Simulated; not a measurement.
# Sr2Fe2S2OF2: the cost of one run

Program: an electronic-structure code. Level of theory: DFT PBE+U (U_eff = 4 eV on Fe 3d), scalar-relativistic, plane waves, PAW. These are calculated values, not measurements.

### 1 Starting point

It takes space group I4/mmm (No. 139, tetragonal). The conventional cell has a = 4.087 Å, b = 4.087 Å, c = 18.246 Å, α = 90.00°, β = 90.00°, γ = 90.00°. Around Sr (site symmetry 4mm) lie 4 F at 2.49 Å. Around Fe (site symmetry mmm) lie 2 O at 2.04 Å and 4 S at 2.67 Å. Around S (site symmetry 4mm) lie 4 Fe at 2.67 Å. O (site symmetry 4/mmm) has 4 Fe at 2.04 Å as nearest neighbours. F (site symmetry -4m2) has 4 Sr at 2.49 Å as nearest neighbours.

Coordinates:

```
Sr Fe S O F
1.0
    -2.04340    2.04340    9.12312
     2.04340   -2.04340    9.12312
     2.04340    2.04340   -9.12312
Sr Fe S O F
2 2 2 1 2
Direct
  0.67165 0.67165 0.00000
  0.32835 0.32835 0.00000
  0.00000 0.50000 0.50000
  0.50000 0.00000 0.50000
  0.09446 0.09446 0.00000
  0.90554 0.90554 0.00000
  0.50000 0.50000 0.00000
  0.25000 0.75000 0.50000
  0.75000 0.25000 0.50000
```

Starting moments: Fe 3.63, -3.63 μB.

### 2 A single point with the electronic structure

Contents of input.yaml:

```yaml
crystal:
  lattice:
    - [-2.0434010118, 2.0434010056, 9.1231172242]
    - [2.0434010118, -2.0434010056, 9.1231172242]
    - [2.0434010118, 2.0434010056, -9.1231172242]
  atoms:
    - { symbol: Sr, position: [0.6716493219, 0.6716493219, 0.0] }
    - { symbol: Sr, position: [0.3283506781, 0.3283506781, 0.0] }
    - { symbol: Fe, position: [0.0, 0.5, 0.5], spin: 3.63 }
    - { symbol: Fe, position: [0.5, 0.0, 0.5], spin: -3.63 }
    - { symbol: S, position: [0.0944574361, 0.0944574361, 0.0] }
    - { symbol: S, position: [0.9055425639, 0.9055425639, 0.0] }
    - { symbol: O, position: [0.5, 0.5, 0.0] }
    - { symbol: F, position: [0.2500000012, 0.7500000012, 0.5] }
    - { symbol: F, position: [0.7499999988, 0.2499999988, 0.5] }
basis:
  ecutwfc: 420
  ecutrho_ratio: 4
kpoints:
  mp_grid: { grid: [6, 6, 6] }
  band_path:
    path:
      - [[0.0, 0.0, 0.0], [0.0, 0.0, 0.5], [0.25, 0.25, 0.25], [0.0, 0.5, 0.0], [0.0, 0.0, 0.0], [0.5, 0.5, -0.5], [0.26254182, 0.73745818, -0.26254182]]
      - [[-0.26254182, 0.26254182, 0.26254182], [0.0, 0.0, 0.0]]
      - [[0.0, 0.0, 0.5], [-0.02508365, 0.02508365, 0.5]]
      - [[0.5, 0.5, -0.02508365], [0.5, 0.5, -0.5]]
    npoints: 10
hamiltonian:
  xc: pbe
  hubbard: { sites: [{ species: Fe, l: d, u_eff: 4.0 }] }
scf:
  occupations: { method: gaussian, width: 0.05 }
  lower_state_search: "off"
  n_extra_bands: 33
output:
  forces: true
  stress: true
  eigenvalues: true
  populations: true
  hubbard: { sites: [{ species: Fe, l: d }] }
  dos: { projected: true, de: 0.02, nscf_kmesh: { grid: [9, 9, 9] } }
  bader: false
magnetization:
  spin_polarized: true
checkpoint:
  read: start.run
  write: ck
  compress: false
  write_wavefunctions: false
  write_every: 100000
```

start.run is the folder with the converged state of an earlier run on this cell.

Started as:

```sh
$ dft run input.yaml --threads 4 --pin off --max-ram 10240MiB --backend cpu --events-out ev --progress --plain --runs-dir out
```

Q: Estimate wall time and peak memory on 4 threads of Intel Xeon at 2.50GHz (Skylake/Cascade Lake), shared host.

About 2 min, with a peak of 2.2 GiB.
